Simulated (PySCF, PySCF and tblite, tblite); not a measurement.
# C₅H₇FO: telling isomers apart by computed NMR

Aim: see whether computed shieldings tell isomers of C₅H₇FO apart.

Programs: PySCF 2.14.0 with density-fitted response routines of our own, and tblite 0.8.0. All values are computed, except where a source is named. Atoms count from 0 throughout.

## 1. The starting structure

14 atoms, charge 0, multiplicity 1; geometry from: MMFF94s geometry. This is the first candidate.

Bonds of the start (Å): C0–C1 1.50, C0–H7 1.10, C0–H8 1.09, C0–H9 1.10, C1–C3 1.49, C1–O2 1.24, C3–C4 1.34, C3–H10 1.09, C4–C5 1.49, C4–H11 1.09, C5–F6 1.37, C5–H12 1.10, C5–H13 1.10.

## 2. GFN2-xTB relaxation, isomer A, conformer 1

Job settings and geometry (Å):

```
{"job": {"xc": "GFN2-xTB", "basis": "xTB", "kind": "relax"}, "charge": 0, "multiplicity": 1}
C     -2.247700    -0.504700     0.944600
C     -0.819500    -0.077200     0.825400
O     -0.249600     0.539700     1.737800
C     -0.085000    -0.485000    -0.407900
C      1.163800    -0.102600    -0.688400
C      2.029600     0.815900     0.100900
F      3.127600     1.154200    -0.645800
H     -2.823400     0.307300     1.419400
H     -2.683800    -0.691200    -0.040300
H     -2.328200    -1.410300     1.555000
H     -0.620000    -1.154300    -1.077500
H      1.612300    -0.466800    -1.614600
H      1.519000     1.750900     0.365300
H      2.404400     0.323800     1.006000
```

Launch:

```sh
$ OMP_NUM_THREADS=1 python ens_run.py task.json out
```

The driver reads the study from task.json and runs its stages one after another.

Log:

```text
step      E/eV     max force
  0    -626.65832    1.932
  1    -626.68137    1.978
  2    -626.70838    0.261
  3    -626.71273    0.175
  4    -626.71788    0.120
  5    -626.71883    0.096
  6    -626.72065    0.074
  7    -626.72145    0.083
  8    -626.72276    0.111
  9    -626.72416    0.112
 10    -626.72591    0.114
 11    -626.72741    0.108
 12    -626.72851    0.072
 13    -626.72923    0.052
 14    -626.72973    0.055
 15    -626.73013    0.055
 16    -626.73049    0.051
 17    -626.73083    0.051
 18    -626.73119    0.051
 19    -626.73156    0.055
 20    -626.73191    0.048
 21    -626.73223    0.052
 22    -626.73255    0.052
 23    -626.73294    0.052
 24    -626.73343    0.067
 25    -626.73397    0.060
 26    -626.73446    0.049
 27    -626.73492    0.052
 28    -626.73542    0.059
 29    -626.73603    0.063
 30    -626.73661    0.055
 31    -626.73703    0.049
 32    -626.73745    0.053
 33    -626.73804    0.060
 34    -626.73876    0.078
 35    -626.73953    0.073
 36    -626.74038    0.089
 37    -626.74149    0.111
 38    -626.74304    0.132
 39    -626.74483    0.143
 40    -626.74503    0.191
 41    -626.74711    0.153
 42    -626.74828    0.085
 43    -626.74926    0.060
 44    -626.75197    0.091
 45    -626.75258    0.076
 46    -626.75319    0.074
 47    -626.75373    0.059
 48    -626.75427    0.066
 49    -626.75474    0.058
 50    -626.75514    0.055
 51    -626.75554    0.048
 52    -626.75591    0.045
 53    -626.75629    0.065
 54    -626.75657    0.069
 55    -626.75682    0.051
 56    -626.75701    0.033
 57    -626.75701    0.033
 58    -626.75708    0.023
 59    -626.75721    0.029
 60    -626.75725    0.022
 61    -626.75731    0.030
 62    -626.75738    0.022
 63    -626.75742    0.021
 64    -626.75746    0.020
 65    -626.75751    0.027
 66    -626.75755    0.022
 67    -626.75758    0.017
 68    -626.75762    0.018
 69    -626.75767    0.027
 70    -626.75771    0.028
 71    -626.75776    0.018
 72    -626.75780    0.023
 73    -626.75785    0.024
 74    -626.75790    0.023
 75    -626.75795    0.016
 76    -626.75799    0.017
 77    -626.75803    0.018
 78    -626.75806    0.015
 79    -626.75808    0.012
 80    -626.75809    0.013
 81    -626.75811    0.011
 82    -626.75812    0.008
 83    -626.75813    0.007
 84    -626.75814    0.009
 85    -626.75815    0.010
 86    -626.75815    0.007
 87    -626.75816    0.007
 88    -626.75817    0.006
 89    -626.75817    0.007
 90    -626.75818    0.005
 91    -626.75818    0.004
```

The energy fell by 0.100 eV, and the atoms moved 0.28 Å (root mean square).

## 3. Shieldings, isomer A, conformer 1: CAM-B3LYP/pcSseg-1 in methanol

Job settings and geometry (Å):

```
{"job": {"xc": "CAM-B3LYP", "basis": "pcSseg-1", "solvent": "methanol", "kind": "nmr", "pop": true}, "charge": 0, "multiplicity": 1}
C     -2.210282    -0.504136     0.954635
C     -0.804865     0.018060     0.796023
O     -0.309279     0.812093     1.567553
C     -0.085091    -0.514853    -0.372387
C      1.160945    -0.154783    -0.687479
C      1.985535     0.812841     0.082682
F      3.209280     0.981417    -0.518371
H     -2.684312    -0.050451     1.820506
H     -2.788212    -0.279452     0.060434
H     -2.184893    -1.585190     1.077812
H     -0.614893    -1.226506    -0.988091
H      1.650596    -0.569991    -1.558397
H      1.507446     1.797650     0.139331
H      2.167347     0.462827     1.105587
```

Log:

```text
coarse grid: 11944 points
cycle   1  E = -369.3749361160  dE =  1.083e+00  |g| = 9.183e-01  |ddm| = 3.248e+00
cycle   2  E = -369.2116573364  dE =  1.633e-01  |g| = 1.369e+00  |ddm| = 1.739e+00
cycle   3  E = -369.5283997814  dE = -3.167e-01  |g| = 1.105e-01  |ddm| = 1.143e+00
cycle   4  E = -369.5303350458  dE = -1.935e-03  |g| = 5.939e-02  |ddm| = 1.034e-01
cycle   5  E = -369.5309327879  dE = -5.977e-04  |g| = 1.247e-02  |ddm| = 4.661e-02
cycle   6  E = -369.5309655987  dE = -3.281e-05  |g| = 3.927e-03  |ddm| = 1.338e-02
cycle   7  E = -369.5309703144  dE = -4.716e-06  |g| = 1.115e-03  |ddm| = 5.272e-03
final grid: 116456 points
cycle   8  E = -369.6027099404  dE = -2.958e-05  |g| = 5.063e-03  |ddm| = 1.882e-02
cycle   9  E = -369.6027088048  dE =  1.136e-06  |g| = 6.054e-03  |ddm| = 7.666e-03
cycle  10  E = -369.6027150239  dE = -6.219e-06  |g| = 7.760e-04  |ddm| = 3.997e-03
cycle  11  E = -369.6027151245  dE = -1.005e-07  |g| = 2.278e-04  |ddm| = 6.109e-04
cycle  12  E = -369.6027151328  dE = -8.297e-09  |g| = 1.103e-04  |ddm| = 2.734e-04
cycle  13  E = -369.6027151351  dE = -2.332e-09  |g| = 1.371e-05  |ddm| = 8.284e-05
cycle  14  E = -369.6027151352  dE = -1.198e-10  |g| = 7.680e-06  |ddm| = 3.305e-05
converged SCF energy = -369.6027151352

GIAO shielding tensors (ppm)
atom      isotropic    diamagn.    paramagn.     s11        s22        s33       span
  0 C      149.606     250.857    -101.251    129.216    130.279    189.322     60.106
  1 C      -27.807     247.724    -275.530   -110.851    -73.361    100.792    211.642
  2 O     -285.903     406.742    -692.645   -861.363   -342.650    346.304   1207.668
  3 C       52.892     260.834    -207.942    -52.846     70.585    140.936    193.782
  4 C       19.352     254.560    -235.208    -92.113     14.535    135.633    227.746
  5 C       94.025     245.107    -151.082     66.631     72.336    143.109     76.477
  6 F      425.989     470.580     -44.592    387.246    424.603    466.117     78.870
  7 H       29.839      28.385       1.455     26.490     28.542     34.486      7.996
  8 H       29.051      29.316      -0.265     26.155     28.570     32.428      6.273
  9 H       29.059      28.869       0.190     26.211     28.455     32.511      6.299
 10 H       25.219      34.138      -8.919     22.215     23.433     30.008      7.792
 11 H       24.506      31.056      -6.550     22.064     23.476     27.977      5.913
 12 H       25.720      29.616      -3.897     21.177     26.066     29.915      8.738
 13 H       25.750      29.269      -3.519     21.229     26.240     29.780      8.551
```

Run time: 21 s. Hardware: 1 thread of Arm Neoverse V1, shared host.

This run: HOMO -8.93 eV, LUMO -0.44 eV; dipole 4.13 D.

## 4. The ensemble, isomer A: properties at CAM-B3LYP/pcSseg-1 in methanol

Job settings and geometry (Å):

```
{"job": {"study": "conf", "smiles": "CC(=O)/C=C\\CF", "search": {"seed": 7299, "n_embed": 90, "ff_keep": 18, "window": 2.5, "nmax": 6, "temps": [250, 298.15, 350], "t_ref": 298.15, "order": 0.002}, "level": {"nmr": {"xc": "CAM-B3LYP", "basis": "pcSseg-1", "solvent": "methanol"}}, "kind": "conf"}, "charge": 0, "multiplicity": 1}
C     -2.210282    -0.504136     0.954635
C     -0.804865     0.018060     0.796023
O     -0.309279     0.812093     1.567553
C     -0.085091    -0.514853    -0.372387
C      1.160945    -0.154783    -0.687479
C      1.985535     0.812841     0.082682
F      3.209280     0.981417    -0.518371
H     -2.684312    -0.050451     1.820506
H     -2.788212    -0.279452     0.060434
H     -2.184893    -1.585190     1.077812
H     -0.614893    -1.226506    -0.988091
H      1.650596    -0.569991    -1.558397
H      1.507446     1.797650     0.139331
H      2.167347     0.462827     1.105587
```

Log:

```text
conformer  sym    E(xTB)   E(DFT)   G(298.15 K)  weight  dipole/D
    1     Cs      0.000    0.000    0.000   1.0000    4.133

mean shielding (ppm) by class
class atoms           250 K   298.15 K      350 K
  0 C  0            149.606    149.606    149.606
  1 C  1            -27.807    -27.807    -27.807
  2 O  2           -285.903   -285.903   -285.903
  3 C  3             52.892     52.892     52.892
  4 C  4             19.352     19.352     19.352
  5 C  5             94.025     94.025     94.025
  6 F  6            425.989    425.989    425.989
  7 H  7,8,9         29.316     29.316     29.316
  8 H  10            25.219     25.219     25.219
  9 H  11            24.506     24.506     24.506
 10 H  12,13         25.735     25.735     25.735
```

The search (ETKDG and KDG, MMFF94s, GFN2-xTB) embedded 90 structures, kept 4 distinct ones after the force field and 1 after xTB; 1 was carried on (window 2.5 kcal/mol at the search's own energies). Energies: CAM-B3LYP/pcSseg-1 in methanol with D3(BJ).

The conformers at 298 K:

| no. | group | mirror pair | ΔE xTB | ΔE DFT | ΔG | weight (%) | μ (D) | O2–C1–C3–C4 (°) | C3–C4–C5–F6 (°) | A, B, C (GHz) |
| --- | --- | --- | --- | --- | --- | --- | --- | --- | --- | --- |
| 1 | Cs | no | 0.00 | 0.00 | 0.00 | 100.0 | 4.13 | -1 | -179 | 7.67, 1.32, 1.14 |

Energies in kcal/mol. ΔG holds xTB vibrations and rotation, symmetry numbers and mirror pairs.

Shifts against references run at the same level (¹³C TMS 186.0, ¹H TMS 31.76 ppm of shielding), by class of atoms, at 298 K:

| atoms | environment | average |
| --- | --- | --- |
| C1 | ketone carbonyl carbon | 213.8 |
| C4 | β carbon of a C=C–C=O unit | 166.6 |
| C3 | α carbon of a C=C–C=O unit | 133.1 |
| C5 | allylic sp3 CH2 bonded to F | 92.0 |
| C0 | methyl carbon α to a carbonyl | 36.4 |
| H11 | hydrogen on a β carbon of a C=C–C=O unit | 7.25 |
| H10 | hydrogen on an α carbon of a C=C–C=O unit | 6.54 |
| H12, H13 | hydrogen on an allylic sp3 CH2 bonded to F | 6.02 |
| H7, H8, H9 | hydrogen on a methyl carbon α to a carbonyl | 2.44 |
| O2 | ketone oxygen | -285.9 (σ) |
| F6 | fluorine on an sp3 carbon | 426.0 (σ) |

Effective distances for nuclear Overhauser effects, ⟨r⁻⁶⟩^(−1/6) over all pairs of two classes (Å): H10···H11 2.43; H7···H10 2.76; H11···H12 2.91; H10···H12 3.87.

## 5. GFN2-xTB relaxation, isomer B, conformer 1

Job settings and geometry (Å):

```
{"job": {"xc": "GFN2-xTB", "basis": "xTB", "kind": "relax"}, "charge": 0, "multiplicity": 1}
C     -2.490000    -0.299300     0.237600
C     -1.304200     0.259900    -0.494800
O     -1.412500     0.976400    -1.466900
C      0.041500    -0.086500     0.050700
C      1.158300     0.354000    -0.524900
C      2.535800     0.055600    -0.057800
F      2.523600    -0.729000     1.050600
H     -3.205600    -0.679600    -0.490000
H     -2.957600     0.495900     0.827900
H     -2.223000    -1.119400     0.907400
H      0.077900    -0.720700     0.942700
H      1.084500     0.979000    -1.417600
H      3.060000     0.982800     0.209800
H      3.110500    -0.469600    -0.832700
```

Log:

```text
step      E/eV     max force
  0    -626.68563    0.647
  1    -626.70032    0.377
  2    -626.70375    0.190
  3    -626.70591    0.109
  4    -626.70754    0.106
  5    -626.70814    0.122
  6    -626.70855    0.059
  7    -626.70883    0.038
  8    -626.70883    0.038
  9    -626.70892    0.034
 10    -626.70912    0.040
 11    -626.70925    0.046
 12    -626.70947    0.041
 13    -626.70965    0.042
 14    -626.70979    0.044
 15    -626.70998    0.040
 16    -626.71018    0.040
 17    -626.71030    0.024
 18    -626.71038    0.023
 19    -626.71049    0.029
 20    -626.71066    0.040
 21    -626.71092    0.046
 22    -626.71130    0.062
 23    -626.71183    0.085
 24    -626.71259    0.096
 25    -626.71359    0.101
 26    -626.71486    0.112
 27    -626.71627    0.096
 28    -626.71770    0.126
 29    -626.71926    0.147
 30    -626.71705    0.385
 31    -626.72182    0.110
 32    -626.72291    0.083
 33    -626.72438    0.156
 34    -626.72530    0.064
 35    -626.72580    0.063
 36    -626.72753    0.142
 37    -626.72833    0.064
 38    -626.72898    0.074
 39    -626.73077    0.098
 40    -626.73178    0.089
 41    -626.73343    0.112
 42    -626.73577    0.125
 43    -626.73693    0.145
 44    -626.73802    0.129
 45    -626.73931    0.084
 46    -626.74075    0.066
 47    -626.74162    0.046
 48    -626.74208    0.036
 49    -626.74223    0.032
 50    -626.74232    0.029
 51    -626.74241    0.022
 52    -626.74251    0.020
 53    -626.74254    0.015
 54    -626.74259    0.014
 55    -626.74265    0.016
 56    -626.74270    0.014
 57    -626.74273    0.015
 58    -626.74276    0.013
 59    -626.74280    0.015
 60    -626.74283    0.018
 61    -626.74288    0.019
 62    -626.74294    0.020
 63    -626.74302    0.021
 64    -626.74310    0.021
 65    -626.74316    0.017
 66    -626.74319    0.015
 67    -626.74322    0.012
 68    -626.74324    0.012
 69    -626.74326    0.010
 70    -626.74327    0.009
 71    -626.74328    0.011
 72    -626.74329    0.014
 73    -626.74331    0.014
 74    -626.74334    0.015
 75    -626.74336    0.012
 76    -626.74338    0.011
 77    -626.74341    0.015
 78    -626.74342    0.012
 79    -626.74343    0.007
 80    -626.74344    0.005
 81    -626.74345    0.005
 82    -626.74345    0.005
 83    -626.74345    0.005
 84    -626.74346    0.005
 85    -626.74346    0.004
```

The energy fell by 0.058 eV, and the atoms moved 0.33 Å (root mean square).

**GFN2-xTB relaxation, isomer B, conformer 2**

Job settings and geometry (Å):

```
{"job": {"xc": "GFN2-xTB", "basis": "xTB", "kind": "relax"}, "charge": 0, "multiplicity": 1}
C     -2.535600     0.149900     0.132800
C     -1.170400     0.035800     0.716400
O     -0.989500    -0.217200     1.921800
C     -0.013000     0.195100    -0.214300
C      1.242700     0.215100     0.272000
C      2.454900     0.367500    -0.586600
F      3.107800     1.523000    -0.267900
H     -2.512300     0.691800    -0.815700
H     -3.175300     0.717000     0.820000
H     -2.964800    -0.846800    -0.017000
H     -0.236800     0.283500    -1.263300
H      1.423500     0.129300     1.335900
H      2.215500     0.407200    -1.640900
H      3.152700    -0.465100    -0.415400
```

Log:

```text
step      E/eV     max force
  0    -626.54995    2.454
  1    -626.57802    2.604
  2    -626.62188    0.295
  3    -626.62598    0.223
  4    -626.63120    0.225
  5    -626.63276    0.141
  6    -626.63356    0.069
  7    -626.63400    0.060
  8    -626.63434    0.049
  9    -626.63471    0.060
 10    -626.63529    0.092
 11    -626.63613    0.117
 12    -626.63714    0.097
 13    -626.63817    0.094
 14    -626.63923    0.106
 15    -626.64057    0.141
 16    -626.64250    0.166
 17    -626.64490    0.134
 18    -626.64711    0.136
 19    -626.64930    0.135
 20    -626.65180    0.208
 21    -626.65390    0.183
 22    -626.65615    0.110
 23    -626.65847    0.124
 24    -626.66051    0.123
 25    -626.66192    0.113
 26    -626.66275    0.116
 27    -626.66389    0.131
 28    -626.66495    0.098
 29    -626.66628    0.079
 30    -626.66672    0.074
 31    -626.66746    0.063
 32    -626.66790    0.055
 33    -626.66843    0.087
 34    -626.66899    0.091
 35    -626.66958    0.066
 36    -626.67008    0.073
 37    -626.67055    0.071
 38    -626.67115    0.113
 39    -626.67200    0.131
 40    -626.67302    0.102
 41    -626.67392    0.087
 42    -626.67468    0.074
 43    -626.67530    0.080
 44    -626.67590    0.077
 45    -626.67670    0.076
 46    -626.67741    0.075
 47    -626.67804    0.074
 48    -626.67857    0.072
 49    -626.67898    0.050
 50    -626.67928    0.037
 51    -626.67928    0.037
 52    -626.67939    0.033
 53    -626.67970    0.066
 54    -626.67982    0.061
 55    -626.68003    0.074
 56    -626.68046    0.054
 57    -626.68064    0.047
 58    -626.68105    0.061
 59    -626.68149    0.089
 60    -626.68202    0.090
 61    -626.68248    0.058
 62    -626.68288    0.048
 63    -626.68323    0.043
 64    -626.68346    0.038
 65    -626.68361    0.034
 66    -626.68374    0.029
 67    -626.68386    0.032
 68    -626.68397    0.032
 69    -626.68407    0.024
 70    -626.68417    0.028
 71    -626.68428    0.029
 72    -626.68440    0.030
 73    -626.68452    0.029
 74    -626.68465    0.032
 75    -626.68481    0.037
 76    -626.68501    0.041
 77    -626.68524    0.045
 78    -626.68551    0.045
 79    -626.68580    0.040
 80    -626.68606    0.034
 81    -626.68628    0.041
 82    -626.68647    0.041
 83    -626.68668    0.036
 84    -626.68692    0.041
 85    -626.68713    0.034
 86    -626.68729    0.026
 87    -626.68739    0.023
 88    -626.68747    0.021
 89    -626.68756    0.020
 90    -626.68763    0.016
 91    -626.68767    0.016
 92    -626.68770    0.013
 93    -626.68772    0.011
 94    -626.68774    0.011
 95    -626.68776    0.016
 96    -626.68779    0.018
 97    -626.68782    0.014
 98    -626.68785    0.012
 99    -626.68787    0.011
100    -626.68789    0.013
101    -626.68792    0.015
102    -626.68795    0.015
103    -626.68798    0.014
104    -626.68802    0.021
105    -626.68806    0.027
106    -626.68812    0.028
107    -626.68818    0.019
108    -626.68823    0.017
109    -626.68827    0.014
110    -626.68829    0.014
111    -626.68832    0.011
112    -626.68835    0.018
113    -626.68839    0.020
114    -626.68841    0.017
115    -626.68844    0.011
116    -626.68845    0.008
117    -626.68846    0.009
118    -626.68847    0.009
119    -626.68848    0.012
120    -626.68850    0.013
121    -626.68852    0.011
122    -626.68853    0.012
123    -626.68855    0.010
124    -626.68856    0.010
125    -626.68858    0.011
126    -626.68860    0.012
127    -626.68862    0.015
128    -626.68865    0.015
129    -626.68868    0.013
130    -626.68872    0.017
131    -626.68876    0.017
132    -626.68880    0.012
133    -626.68882    0.014
134    -626.68883    0.009
135    -626.68885    0.006
136    -626.68885    0.004
137    -626.68885    0.004
```

The energy fell by 0.139 eV, and the atoms moved 0.39 Å (root mean square).

GFN2-xTB relaxation, isomer B, conformer 3:

Job settings and geometry (Å):

```
{"job": {"xc": "GFN2-xTB", "basis": "xTB", "kind": "relax"}, "charge": 0, "multiplicity": 1}
C     -1.842600     1.056800    -0.750800
C     -1.605800    -0.292600    -0.157300
O     -2.515200    -1.057400     0.152900
C     -0.206000    -0.745800     0.089100
C      0.893600    -0.059500    -0.218900
C      2.280400    -0.532400     0.039400
F      2.955300     0.412300     0.756000
H     -1.410800     1.843800    -0.114200
H     -2.924900     1.230300    -0.810500
H     -1.441500     1.103200    -1.756100
H     -0.142600    -1.728300     0.574900
H      0.828000     0.913800    -0.698300
H      2.818200    -0.677500    -0.888900
H      2.313200    -1.467100     0.607500
```

Log:

```text
step      E/eV     max force
  0    -626.58597    1.590
  1    -626.60882    1.456
  2    -626.62516    0.250
  3    -626.62802    0.150
  4    -626.63158    0.134
  5    -626.63281    0.123
  6    -626.63370    0.069
  7    -626.63424    0.058
  8    -626.63475    0.068
  9    -626.63531    0.078
 10    -626.63593    0.080
 11    -626.63667    0.091
 12    -626.63747    0.074
 13    -626.63814    0.063
 14    -626.63859    0.046
 15    -626.63891    0.048
 16    -626.63923    0.051
 17    -626.63955    0.059
 18    -626.63984    0.043
 19    -626.64012    0.041
 20    -626.64043    0.060
 21    -626.64084    0.081
 22    -626.64143    0.094
 23    -626.64232    0.085
 24    -626.64362    0.098
 25    -626.64505    0.104
 26    -626.64619    0.087
 27    -626.64726    0.080
 28    -626.64818    0.075
 29    -626.64890    0.067
 30    -626.64947    0.086
 31    -626.64999    0.052
 32    -626.65047    0.063
 33    -626.65094    0.049
 34    -626.65127    0.040
 35    -626.65127    0.040
 36    -626.65138    0.033
 37    -626.65161    0.047
 38    -626.65167    0.038
 39    -626.65176    0.043
 40    -626.65193    0.055
 41    -626.65203    0.048
 42    -626.65217    0.032
 43    -626.65229    0.032
 44    -626.65241    0.040
 45    -626.65258    0.045
 46    -626.65275    0.039
 47    -626.65292    0.033
 48    -626.65306    0.034
 49    -626.65320    0.030
 50    -626.65333    0.026
 51    -626.65345    0.030
 52    -626.65353    0.026
 53    -626.65359    0.019
 54    -626.65363    0.017
 55    -626.65367    0.014
 56    -626.65371    0.018
 57    -626.65374    0.016
 58    -626.65378    0.015
 59    -626.65380    0.013
 60    -626.65383    0.018
 61    -626.65387    0.021
 62    -626.65394    0.023
 63    -626.65404    0.029
 64    -626.65420    0.034
 65    -626.65441    0.039
 66    -626.65471    0.047
 67    -626.65510    0.061
 68    -626.65555    0.061
 69    -626.65590    0.039
 70    -626.65609    0.036
 71    -626.65615    0.054
 72    -626.65628    0.025
 73    -626.65634    0.020
 74    -626.65641    0.018
 75    -626.65646    0.021
 76    -626.65651    0.019
 77    -626.65654    0.012
 78    -626.65656    0.012
 79    -626.65658    0.014
 80    -626.65660    0.014
 81    -626.65662    0.010
 82    -626.65664    0.010
 83    -626.65666    0.012
 84    -626.65668    0.011
 85    -626.65670    0.012
 86    -626.65672    0.017
 87    -626.65675    0.015
 88    -626.65677    0.013
 89    -626.65679    0.010
 90    -626.65681    0.012
 91    -626.65683    0.013
 92    -626.65686    0.016
 93    -626.65688    0.013
 94    -626.65690    0.013
 95    -626.65692    0.016
 96    -626.65697    0.021
 97    -626.65702    0.021
 98    -626.65707    0.016
 99    -626.65710    0.013
100    -626.65712    0.014
101    -626.65715    0.016
102    -626.65718    0.017
103    -626.65720    0.015
104    -626.65722    0.008
105    -626.65723    0.013
106    -626.65724    0.013
107    -626.65725    0.007
108    -626.65726    0.007
109    -626.65726    0.005
110    -626.65726    0.005
111    -626.65727    0.006
112    -626.65728    0.007
113    -626.65728    0.006
114    -626.65729    0.007
115    -626.65729    0.008
116    -626.65730    0.008
117    -626.65731    0.007
118    -626.65732    0.007
119    -626.65733    0.005
120    -626.65733    0.004
```

The energy fell by 0.071 eV, and the atoms moved 0.28 Å (root mean square).

(Continued in part 2 of 4.)
